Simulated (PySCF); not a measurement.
# BH9NPSi2: core binding energies at several levels of theory

How much do the core binding energies of BH9NPSi2 (`BN([SiH3])[SiH2]P`) depend on the level of theory, and what does each level cost?

Computed with PySCF 2.14.0, with density-fitted response routines of our own, on a single molecule in the gas phase. Atoms count from 0, in the outputs and in this text.

## (1) Starting geometry

14 atoms, charge 0, multiplicity 1; geometry from: GFN2-xTB. The atoms were then displaced at random by about 0.01 Å, so the start is not that level's minimum.

Bonds of the start (Å): B0–N1 1.40, N1–Si2 1.77, N1–Si3 1.79, Si3–P4 2.21, B0–H5 1.20, B0–H6 1.15, Si2–H7 1.49, Si2–H8 1.44, Si2–H9 1.49, Si3–H10 1.47, Si3–H11 1.46, P4–H12 1.38, P4–H13 1.36.

## (2) Geometry optimisation at PBE0-D3(BJ)/def2-SVP

Job settings and geometry (Å):

```
{"job": {"xc": "PBE0", "basis": "def2-SVP", "d3": "d3bj", "grid": 1, "shake": 0.01, "kind": "geom"}, "charge": 0, "multiplicity": 1}
B     -1.710010    -1.313050     0.092040
N     -0.736640    -0.320040     0.271100
Si    -1.132060     1.367270     0.625250
Si     0.975140    -0.835580     0.171090
P      2.263720     0.856920     0.761220
H     -2.862240    -0.978720     0.146490
H     -1.404170    -2.396320    -0.128770
H     -0.304940     2.201870    -0.288960
H     -2.539120     1.561550     0.408790
H     -0.762950     1.619260     2.042770
H      1.161450    -1.926310     1.145380
H      1.201190    -1.310870    -1.187310
H      2.439480     1.350840    -0.520660
H      3.403990     0.108100     0.733830
```

Launch:

```bash
$ OMP_NUM_THREADS=1 python probes_run.py task.json out
```

One launch serves the whole session: the jobs run in the order shown.

Output:

```text
step   0  E = -1004.57887011  max force = 0.033189
step   1  E = -1004.58729337  max force = 0.006608
step   2  E = -1004.58771046  max force = 0.001156
step   3  E = -1004.58773844  max force = 0.000561
step   4  E = -1004.58775601  max force = 0.000722
step   5  E = -1004.58777447  max force = 0.000776
step   6  E = -1004.58780715  max force = 0.000517
step   7  E = -1004.58783395  max force = 0.000597
step   8  E = -1004.58786761  max force = 0.000523
step   9  E = -1004.58789737  max force = 0.000430
step  10  E = -1004.58792398  max force = 0.000430
step  11  E = -1004.58794686  max force = 0.000585
step  12  E = -1004.58796740  max force = 0.000800
step  13  E = -1004.58798526  max force = 0.000675
step  14  E = -1004.58800156  max force = 0.000350
step  15  E = -1004.58801690  max force = 0.000408
step  16  E = -1004.58803216  max force = 0.000331
step  17  E = -1004.58805445  max force = 0.000311
step  18  E = -1004.58805610  max force = 0.000237
optimisation converged
```

Wall time 2.1 min (1 thread of Arm Neoverse V1, shared host); peak memory 0.54 GiB.

Step by step:

| step | energy from step 0 (eV) | largest force component (eV/Å) |
| --- | --- | --- |
| 0 | 0.0000 | 1.7066 |
| 1 | -0.2292 | 0.3398 |
| 2 | -0.2406 | 0.0594 |
| 3 | -0.2413 | 0.0288 |
| 4 | -0.2418 | 0.0371 |
| 5 | -0.2423 | 0.0399 |
| 6 | -0.2432 | 0.0266 |
| 7 | -0.2439 | 0.0307 |
| 8 | -0.2448 | 0.0269 |
| 9 | -0.2456 | 0.0221 |
| 10 | -0.2464 | 0.0221 |
| 11 | -0.2470 | 0.0301 |
| 12 | -0.2475 | 0.0411 |
| 13 | -0.2480 | 0.0347 |
| 14 | -0.2485 | 0.0180 |
| 15 | -0.2489 | 0.0210 |
| 16 | -0.2493 | 0.0170 |
| 17 | -0.2499 | 0.0160 |
| 18 | -0.2500 | 0.0122 |

Distances of close pairs at the start and the end, largest changes first:

| bond | before (Å) | after (Å) | change (Å) |
| --- | --- | --- | --- |
| B0–H6 | 1.147 | 1.214 | +0.067 |
| P4–H13 | 1.364 | 1.429 | +0.065 |
| Si3–P4 | 2.208 | 2.268 | +0.060 |
| Si2–H8 | 1.437 | 1.488 | +0.051 |
| P4–H12 | 1.385 | 1.428 | +0.044 |
| Si3–H11 | 1.457 | 1.490 | +0.033 |
| Si3–H10 | 1.474 | 1.494 | +0.020 |
| N1–Si3 | 1.791 | 1.776 | -0.014 |

The final coordinates are the input of the step that follows.

| at the end point | value |
| --- | --- |
| point group (found at 0.08 Å tolerance) | C1 |
| rotational constants (GHz, main isotopes) | 3.351, 1.621, 1.151 |
| dipole moment (D) | 0.95 |

## (3) Core-electron binding energies: SCAN, X2C

Job settings and geometry (Å):

```
{"job": {"kind": "xps"}, "charge": 0, "multiplicity": 1}
B     -1.796971    -1.089931    -0.233986
N     -0.834673    -0.170568     0.242675
Si    -1.310526     1.441795     0.808764
Si     0.851283    -0.724309     0.317499
P      2.198455     1.097436     0.412071
H     -2.968826    -0.787217    -0.271626
H     -1.439168    -2.188684    -0.604837
H     -0.653930     2.487131    -0.032560
H     -2.790281     1.554611     0.701509
H     -0.875560     1.635273     2.223609
H      1.093313    -1.488110     1.578958
H      1.124911    -1.604424    -0.852861
H      2.201204     1.300310    -1.001943
H      3.372902     0.282669     0.401621
```

Method: delta-SCF UKS SCAN, pcX-2 on the ionised atom, pcseg-1 elsewhere, spin-free X2C.

Output:

```text
ground state, core basis on atom 0 (B), 158 functions
  cycle   1  E = -1007.15210812  |g| = 4.53e-01
  cycle   2  E = -1007.06370065  |g| = 7.51e-01
  cycle   3  E = -1007.19992215  |g| = 1.25e-01
  cycle   4  E = -1007.20401648  |g| = 3.54e-02
  cycle   5  E = -1007.20442270  |g| = 6.67e-03
  cycle   6  E = -1007.20443962  |g| = 2.29e-03
  cycle   7  E = -1007.20443892  |g| = 6.09e-04
  cycle   8  E = -1007.20443897  |g| = 1.35e-04
  E(ground) = -1007.29552452 Eh
hole in B 1s of atom 0
  cycle   1  E = -999.59242171  |g| = 1.16e+00
  cycle   2  E = -997.53962972  |g| = 1.89e+00
  cycle   3  E = -999.77126346  |g| = 5.72e-01
  cycle   4  E = -999.96887960  |g| = 2.87e-01
  cycle   5  E = -999.97760326  |g| = 2.67e-01
  cycle   6  E = -1000.01293604  |g| = 4.14e-02
  cycle   7  E = -1000.01435626  |g| = 1.89e-02
  cycle   8  E = -1000.01489784  |g| = 1.23e-02
  cycle   9  E = -1000.01520577  |g| = 8.94e-03
  cycle  10  E = -1000.01538217  |g| = 5.28e-03
  cycle  11  E = -1000.01546618  |g| = 2.30e-03
  cycle  12  E = -1000.01548335  |g| = 1.05e-03
  cycle  13  E = -1000.01548829  |g| = 3.92e-04
  E(ion) = -1000.10612695 Eh   <S^2> = 0.9315   hole on atom = 1.000   binding energy = 195.633 eV
ground state, core basis on atom 1 (N), 158 functions
  cycle   1  E = -1007.22741632  |g| = 7.22e-02
  cycle   2  E = -1007.22735566  |g| = 2.08e-02
  cycle   3  E = -1007.22712896  |g| = 3.75e-02
  cycle   4  E = -1007.22746337  |g| = 3.15e-03
  cycle   5  E = -1007.22747173  |g| = 4.52e-04
  E(ground) = -1007.31518352 Eh
hole in N 1s of atom 1
  cycle   1  E = -991.63479045  |g| = 1.88e+00
  cycle   2  E = -990.70243044  |g| = 2.23e+00
  cycle   3  E = -992.28819066  |g| = 4.43e-01
  cycle   4  E = -992.35525035  |g| = 1.52e-01
  cycle   5  E = -992.36785091  |g| = 4.78e-02
  cycle   6  E = -992.36952175  |g| = 9.58e-03
  cycle   7  E = -992.36957705  |g| = 3.95e-03
  cycle   8  E = -992.36959054  |g| = 1.15e-03
  cycle   9  E = -992.36959220  |g| = 4.90e-04
  E(ion) = -992.45549587 Eh   <S^2> = 0.7676   hole on atom = 1.000   binding energy = 404.353 eV
ground state, core basis on atom 2 (Si), 169 functions
  cycle   1  E = -1007.30822290  |g| = 2.88e-01
  cycle   2  E = -1007.30811393  |g| = 5.25e-02
  cycle   3  E = -1007.30745435  |g| = 6.98e-02
  cycle   4  E = -1007.30843557  |g| = 1.75e-02
  cycle   5  E = -1007.30850099  |g| = 1.64e-03
  cycle   6  E = -1007.30850479  |g| = 2.35e-04
  E(ground) = -1007.35652277 Eh
hole in Si 1s of atom 2
  cycle   1  E = -938.36237037  |g| = 4.35e+00
  cycle   2  E = -937.14100023  |g| = 2.41e+00
  cycle   3  E = -932.95556753  |g| = 2.32e+00
  cycle   4  E = -939.30756354  |g| = 4.43e-01
  cycle   5  E = -939.33519446  |g| = 3.98e-01
  cycle   6  E = -939.41408534  |g| = 1.08e-01
  cycle   7  E = -939.42090874  |g| = 3.04e-02
  cycle   8  E = -939.42131907  |g| = 1.24e-02
  cycle   9  E = -939.42142646  |g| = 2.89e-03
  cycle  10  E = -939.42143418  |g| = 7.75e-04
  cycle  11  E = -939.42143212  |g| = 2.66e-04
  E(ion) = -939.47753331 Eh   <S^2> = 0.7523   hole on atom = 1.000   binding energy = 1847.081 eV
hole in Si 2p of atom 2
  cycle   1  E = -1003.02206641  |g| = 1.23e+00
  cycle   2  E = -1001.76908999  |g| = 1.50e+00
  cycle   3  E = -1003.13620262  |g| = 5.26e-01
  cycle   4  E = -1003.33111869  |g| = 1.71e-01
  cycle   5  E = -1003.33524068  |g| = 1.60e-01
  cycle   6  E = -1003.34735307  |g| = 2.20e-02
  cycle   7  E = -1003.34762801  |g| = 7.65e-03
  cycle   8  E = -1003.34766802  |g| = 2.41e-03
  cycle   9  E = -1003.34767238  |g| = 5.58e-04
  cycle  10  E = -1003.34767440  |g| = 1.73e-04
  E(ion) = -1003.40712394 Eh   <S^2> = 0.7518   hole on atom = 1.002   binding energy = 107.469 eV
  2p3/2 = 107.237 eV   2p1/2 = 107.860 eV
ground state, core basis on atom 3 (Si), 169 functions
  cycle   1  E = -1007.30840365  |g| = 2.88e-01
  cycle   2  E = -1007.30846159  |g| = 4.12e-02
  cycle   3  E = -1007.30829529  |g| = 4.07e-02
  cycle   4  E = -1007.30865167  |g| = 1.59e-02
  cycle   5  E = -1007.30871439  |g| = 2.49e-03
  cycle   6  E = -1007.30871521  |g| = 2.56e-04
  E(ground) = -1007.35697424 Eh
hole in Si 1s of atom 3
  cycle   1  E = -938.35253315  |g| = 4.35e+00
  cycle   2  E = -937.98089059  |g| = 2.33e+00
  cycle   3  E = -938.62448229  |g| = 1.04e+00
  cycle   4  E = -939.33358164  |g| = 3.58e-01
  cycle   5  E = -939.40981647  |g| = 1.71e-01
  cycle   6  E = -939.42122961  |g| = 8.51e-02
  cycle   7  E = -939.42457648  |g| = 1.55e-02
  cycle   8  E = -939.42474858  |g| = 4.80e-03
  cycle   9  E = -939.42476283  |g| = 1.72e-03
  cycle  10  E = -939.42476471  |g| = 4.19e-04
  E(ion) = -939.48109405 Eh   <S^2> = 0.7526   hole on atom = 1.000   binding energy = 1846.997 eV
hole in Si 2p of atom 3
  cycle   1  E = -1003.01327501  |g| = 1.24e+00
  cycle   2  E = -1002.56352312  |g| = 1.32e+00
  cycle   3  E = -1003.24999229  |g| = 3.63e-01
  cycle   4  E = -1003.34269703  |g| = 1.06e-01
  cycle   5  E = -1003.35040467  |g| = 3.19e-02
  cycle   6  E = -1003.35102669  |g| = 1.34e-02
  cycle   7  E = -1003.35111224  |g| = 5.70e-03
  cycle   8  E = -1003.35112697  |g| = 1.86e-03
  cycle   9  E = -1003.35112949  |g| = 3.44e-04
  E(ion) = -1003.41139008 Eh   <S^2> = 0.7522   hole on atom = 1.002   binding energy = 107.365 eV
  2p3/2 = 107.137 eV   2p1/2 = 107.761 eV
ground state, core basis on atom 4 (P), 169 functions
  cycle   1  E = -1007.32427706  |g| = 3.40e-01
  cycle   2  E = -1007.32405048  |g| = 4.56e-02
  cycle   3  E = -1007.32353390  |g| = 6.14e-02
  cycle   4  E = -1007.32481329  |g| = 4.50e-03
  cycle   5  E = -1007.32481114  |g| = 3.31e-03
  cycle   6  E = -1007.32481272  |g| = 3.53e-04
  E(ground) = -1007.38432959 Eh
hole in P 1s of atom 4
  cycle   1  E = -927.16093328  |g| = 4.72e+00
  cycle   2  E = -924.88817933  |g| = 2.70e+00
  cycle   3  E = -913.69654935  |g| = 3.11e+00
  cycle   4  E = -928.23854243  |g| = 3.67e-01
  cycle   5  E = -928.24631807  |g| = 3.58e-01
  cycle   6  E = -928.31226839  |g| = 7.28e-02
  cycle   7  E = -928.31422569  |g| = 3.45e-02
  cycle   8  E = -928.31482028  |g| = 6.30e-03
  cycle   9  E = -928.31483901  |g| = 2.35e-03
  cycle  10  E = -928.31484456  |g| = 5.07e-04
  cycle  11  E = -928.31484375  |g| = 2.69e-04
  E(ion) = -928.37501623 Eh   <S^2> = 0.7520   hole on atom = 1.000   binding energy = 2149.953 eV
hole in P 2p of atom 4
  cycle   1  E = -1001.89791016  |g| = 1.38e+00
  cycle   2  E = -999.88321345  |g| = 1.73e+00
  cycle   3  E = -1000.32272544  |g| = 1.43e+00
  cycle   4  E = -1002.25359117  |g| = 2.12e-01
  cycle   5  E = -1002.28631399  |g| = 1.07e-01
  cycle   6  E = -1002.28760510  |g| = 9.80e-02
  cycle   7  E = -1002.29226138  |g| = 1.51e-02
  cycle   8  E = -1002.29238627  |g| = 3.67e-03
  cycle   9  E = -1002.29239581  |g| = 1.59e-03
  cycle  10  E = -1002.29239665  |g| = 5.65e-04
  cycle  11  E = -1002.29239718  |g| = 2.34e-04
  E(ion) = -1002.36242591 Eh   <S^2> = 0.7536   hole on atom = 1.002   binding energy = 136.653 eV
  2p3/2 = 136.418 eV   2p1/2 = 137.310 eV
```

Run time: 59 s. Hardware: 1 thread of Arm Neoverse V1, shared host; peak memory 0.68 GiB.

Binding energies by hole, beside the orbital energy of the ground state; the difference holds orbital relaxation and, for a density functional, its self-interaction error:

| hole | stands for | environment | ΔSCF (eV; 2p as the shell's mean) | −ε (eV) | ⟨S²⟩ |
| --- | --- | --- | --- | --- | --- |
| B1s on B0 | B0 | boron bonded to N, 2 H | 195.63 (doubtful) | 180.2 | 0.932 |
| N1s on N1 | N1 | nitrogen bonded to B, 2 Si | 404.35 | 386.2 | 0.768 |
| Si1s on Si2 | Si2 | silicon bonded to N, 3 H | 1847.08 | 1793.9 | 0.752 |
| Si2p on Si2 | Si2 | silicon bonded to N, 3 H | 107.44 | 96.7 | 0.752 |
| Si1s on Si3 | Si3 | silicon bonded to N, P, 2 H | 1847.00 | 1794.2 | 0.753 |
| Si2p on Si3 | Si3 | silicon bonded to N, P, 2 H | 107.34 | 96.9 | 0.752 |
| P1s on P4 | P4 | phosphorus bonded to Si, 2 H | 2149.95 | 2092.9 | 0.752 |
| P2p on P4 | P4 | phosphorus bonded to Si, 2 H | 136.72 | 125.8 | 0.754 |

Doubtful: the ion did not converge, its hole moved, or its ⟨S²⟩ is well above 0.75.

With the spin-orbit splitting: Si2 2p3/2 107.24, 2p1/2 107.86 eV; Si3 2p3/2 107.14, 2p1/2 107.76 eV; P4 2p3/2 136.42, 2p1/2 137.31 eV. The table gives each 2p level as the mean over the whole 2p shell (two parts 2p3/2, one part 2p1/2), which differs a little from the single hole in the log.

## (4) Core holes by ΔSCF: B3LYP, X2C

Same as in step 3 but for these lines:

```diff
@@ -1,2 +1,2 @@
-{"job": {"kind": "xps"}, "charge": 0, "multiplicity": 1}
+{"job": {"kind": "xps", "xc": "B3LYP"}, "charge": 0, "multiplicity": 1}
 B     -1.796971    -1.089931    -0.233986
```

Level: delta-SCF UKS B3LYP, pcX-2 on the ionised atom, pcseg-1 elsewhere, spin-free X2C.

Output:

```text
ground state, core basis on atom 0 (B), 158 functions
  cycle   1  E = -1007.27949991  |g| = 3.97e-01
  cycle   2  E = -1007.23486955  |g| = 5.99e-01
  cycle   3  E = -1007.31574604  |g| = 9.08e-02
  cycle   4  E = -1007.31773944  |g| = 2.58e-02
  cycle   5  E = -1007.31795272  |g| = 3.82e-03
  cycle   6  E = -1007.31795988  |g| = 9.48e-04
  cycle   7  E = -1007.31796074  |g| = 1.48e-04
  E(ground) = -1007.31815932 Eh
hole in B 1s of atom 0
  cycle   1  E = -999.69145024  |g| = 1.16e+00
  cycle   2  E = -997.79555736  |g| = 1.83e+00
  cycle   3  E = -999.89838110  |g| = 5.44e-01
  cycle   4  E = -1000.08709297  |g| = 2.32e-01
  cycle   5  E = -1000.09598540  |g| = 2.13e-01
  cycle   6  E = -1000.11587036  |g| = 3.16e-02
  cycle   7  E = -1000.11660747  |g| = 1.02e-02
  cycle   8  E = -1000.11673814  |g| = 4.44e-03
  cycle   9  E = -1000.11680063  |g| = 2.68e-03
  cycle  10  E = -1000.11684445  |g| = 1.25e-03
  cycle  11  E = -1000.11685182  |g| = 3.50e-04
  E(ion) = -1000.11710024 Eh   <S^2> = 0.7978   hole on atom = 1.000   binding energy = 195.951 eV
ground state, core basis on atom 1 (N), 158 functions
  cycle   1  E = -1007.33642040  |g| = 5.61e-02
  cycle   2  E = -1007.33611163  |g| = 4.61e-02
  cycle   3  E = -1007.33638346  |g| = 3.06e-02
  cycle   4  E = -1007.33658100  |g| = 2.28e-03
  cycle   5  E = -1007.33658084  |g| = 2.81e-04
  E(ground) = -1007.33673017 Eh
hole in N 1s of atom 1
  cycle   1  E = -991.75946850  |g| = 1.89e+00
  cycle   2  E = -991.01940871  |g| = 2.15e+00
  cycle   3  E = -992.44039183  |g| = 3.38e-01
  cycle   4  E = -992.48049823  |g| = 9.28e-02
  cycle   5  E = -992.48463211  |g| = 2.13e-02
  cycle   6  E = -992.48494033  |g| = 3.41e-03
  cycle   7  E = -992.48494768  |g| = 1.36e-03
  cycle   8  E = -992.48494825  |g| = 3.79e-04
  E(ion) = -992.48524644 Eh   <S^2> = 0.7595   hole on atom = 1.000   binding energy = 404.129 eV
ground state, core basis on atom 2 (Si), 169 functions
  cycle   1  E = -1007.39207864  |g| = 1.69e-01
  cycle   2  E = -1007.39162411  |g| = 7.45e-02
  cycle   3  E = -1007.39135644  |g| = 7.58e-02
  cycle   4  E = -1007.39256884  |g| = 1.19e-02
  cycle   5  E = -1007.39259978  |g| = 9.67e-04
  cycle   6  E = -1007.39259711  |g| = 1.53e-04
  E(ground) = -1007.39275828 Eh
hole in Si 1s of atom 2
  cycle   1  E = -938.48551108  |g| = 4.39e+00
  cycle   2  E = -938.27700994  |g| = 2.21e+00
  cycle   3  E = -939.13828304  |g| = 8.00e-01
  cycle   4  E = -939.53018597  |g| = 2.46e-01
  cycle   5  E = -939.54562324  |g| = 1.91e-01
  cycle   6  E = -939.56197995  |g| = 2.37e-02
  cycle   7  E = -939.56224921  |g| = 5.50e-03
  cycle   8  E = -939.56226518  |g| = 1.52e-03
  cycle   9  E = -939.56226778  |g| = 3.60e-04
  E(ion) = -939.56237806 Eh   <S^2> = 0.7518   hole on atom = 1.000   binding energy = 1845.759 eV
hole in Si 2p of atom 2
  cycle   1  E = -1003.11510310  |g| = 1.23e+00
  cycle   2  E = -1003.03726758  |g| = 1.04e+00
  cycle   3  E = -1003.42104982  |g| = 1.80e-01
  cycle   4  E = -1003.44213274  |g| = 4.91e-02
  cycle   5  E = -1003.44345332  |g| = 1.66e-02
  cycle   6  E = -1003.44359198  |g| = 6.47e-03
  cycle   7  E = -1003.44361044  |g| = 1.54e-03
  cycle   8  E = -1003.44361143  |g| = 3.95e-04
  E(ion) = -1003.44372628 Eh   <S^2> = 0.7522   hole on atom = 1.002   binding energy = 107.459 eV
  2p3/2 = 107.228 eV   2p1/2 = 107.848 eV
ground state, core basis on atom 3 (Si), 169 functions
  cycle   1  E = -1007.39208380  |g| = 1.66e-01
  cycle   2  E = -1007.39218099  |g| = 4.09e-02
  cycle   3  E = -1007.39225332  |g| = 2.64e-02
  cycle   4  E = -1007.39240048  |g| = 8.26e-03
  cycle   5  E = -1007.39241594  |g| = 1.89e-03
  cycle   6  E = -1007.39241655  |g| = 1.05e-04
  E(ground) = -1007.39256754 Eh
hole in Si 1s of atom 3
  cycle   1  E = -938.47588562  |g| = 4.39e+00
  cycle   2  E = -938.49653571  |g| = 2.16e+00
  cycle   3  E = -939.12772023  |g| = 8.11e-01
  cycle   4  E = -939.51188722  |g| = 2.80e-01
  cycle   5  E = -939.56631229  |g| = 4.08e-02
  cycle   6  E = -939.56690208  |g| = 2.95e-02
  cycle   7  E = -939.56729460  |g| = 7.99e-03
  cycle   8  E = -939.56732914  |g| = 1.49e-03
  cycle   9  E = -939.56733099  |g| = 3.51e-04
  E(ion) = -939.56743345 Eh   <S^2> = 0.7519   hole on atom = 1.000   binding energy = 1845.616 eV
hole in Si 2p of atom 3
  cycle   1  E = -1003.10775115  |g| = 1.23e+00
  cycle   2  E = -1002.92331319  |g| = 1.15e+00
  cycle   3  E = -1003.40298526  |g| = 2.53e-01
  cycle   4  E = -1003.44616072  |g| = 6.90e-02
  cycle   5  E = -1003.44926626  |g| = 1.93e-02
  cycle   6  E = -1003.44945527  |g| = 7.66e-03
  cycle   7  E = -1003.44948124  |g| = 1.54e-03
  cycle   8  E = -1003.44948340  |g| = 5.29e-04
  cycle   9  E = -1003.44948341  |g| = 1.55e-04
  E(ion) = -1003.44959574 Eh   <S^2> = 0.7523   hole on atom = 1.002   binding energy = 107.294 eV
  2p3/2 = 107.111 eV   2p1/2 = 107.732 eV
ground state, core basis on atom 4 (P), 169 functions
  cycle   1  E = -1007.41670793  |g| = 1.92e-01
  cycle   2  E = -1007.41683011  |g| = 3.32e-02
  cycle   3  E = -1007.41687324  |g| = 1.92e-02
  cycle   4  E = -1007.41694147  |g| = 6.34e-03
  cycle   5  E = -1007.41694947  |g| = 1.63e-03
  cycle   6  E = -1007.41695138  |g| = 1.75e-04
  E(ground) = -1007.41720846 Eh
hole in P 1s of atom 4
  cycle   1  E = -927.32506080  |g| = 4.76e+00
  cycle   2  E = -925.86216639  |g| = 2.47e+00
  cycle   3  E = -920.25446175  |g| = 2.74e+00
  cycle   4  E = -928.42065772  |g| = 3.03e-01
  cycle   5  E = -928.44537016  |g| = 2.23e-01
  cycle   6  E = -928.46917689  |g| = 7.21e-02
  cycle   7  E = -928.47138981  |g| = 2.13e-02
  cycle   8  E = -928.47162556  |g| = 2.95e-03
  cycle   9  E = -928.47162977  |g| = 9.66e-04
  cycle  10  E = -928.47163061  |g| = 2.64e-04
  E(ion) = -928.47186366 Eh   <S^2> = 0.7518   hole on atom = 1.000   binding energy = 2148.212 eV
hole in P 2p of atom 4
  cycle   1  E = -1002.01653570  |g| = 1.37e+00
  cycle   2  E = -1001.68197275  |g| = 1.30e+00
  cycle   3  E = -1002.34156248  |g| = 2.77e-01
  cycle   4  E = -1002.39453152  |g| = 1.13e-01
  cycle   5  E = -1002.39973979  |g| = 6.24e-02
  cycle   6  E = -1002.40144074  |g| = 1.42e-02
  cycle   7  E = -1002.40154565  |g| = 2.82e-03
  cycle   8  E = -1002.40154794  |g| = 6.64e-04
  cycle   9  E = -1002.40154900  |g| = 3.25e-04
  E(ion) = -1002.40178970 Eh   <S^2> = 0.7524   hole on atom = 1.002   binding energy = 136.476 eV
  2p3/2 = 136.241 eV   2p1/2 = 137.126 eV
```

Run time: 75 s. Hardware: 1 thread of Arm Neoverse V1, shared host; peak memory 0.73 GiB.

Binding energies by hole, beside the orbital energy of the ground state; the difference holds orbital relaxation and, for a density functional, its self-interaction error:

| hole | stands for | environment | ΔSCF (eV; 2p as the shell's mean) | −ε (eV) | ⟨S²⟩ |
| --- | --- | --- | --- | --- | --- |
| B1s on B0 | B0 | boron bonded to N, 2 H | 195.95 | 183.8 | 0.798 |
| N1s on N1 | N1 | nitrogen bonded to B, 2 Si | 404.13 | 389.7 | 0.760 |
| Si1s on Si2 | Si2 | silicon bonded to N, 3 H | 1845.76 | 1803.4 | 0.752 |
| Si2p on Si2 | Si2 | silicon bonded to N, 3 H | 107.43 | 99.3 | 0.752 |
| Si1s on Si3 | Si3 | silicon bonded to N, P, 2 H | 1845.62 | 1803.7 | 0.752 |
| Si2p on Si3 | Si3 | silicon bonded to N, P, 2 H | 107.32 | 99.5 | 0.752 |
| P1s on P4 | P4 | phosphorus bonded to Si, 2 H | 2148.21 | 2102.3 | 0.752 |
| P2p on P4 | P4 | phosphorus bonded to Si, 2 H | 136.54 | 128.1 | 0.752 |

With the spin-orbit splitting: Si2 2p3/2 107.23, 2p1/2 107.85 eV; Si3 2p3/2 107.11, 2p1/2 107.73 eV; P4 2p3/2 136.24, 2p1/2 137.13 eV. The table gives each 2p level as the mean over the whole 2p shell (two parts 2p3/2, one part 2p1/2), which differs a little from the single hole in the log.

[end of part 1 of 4]
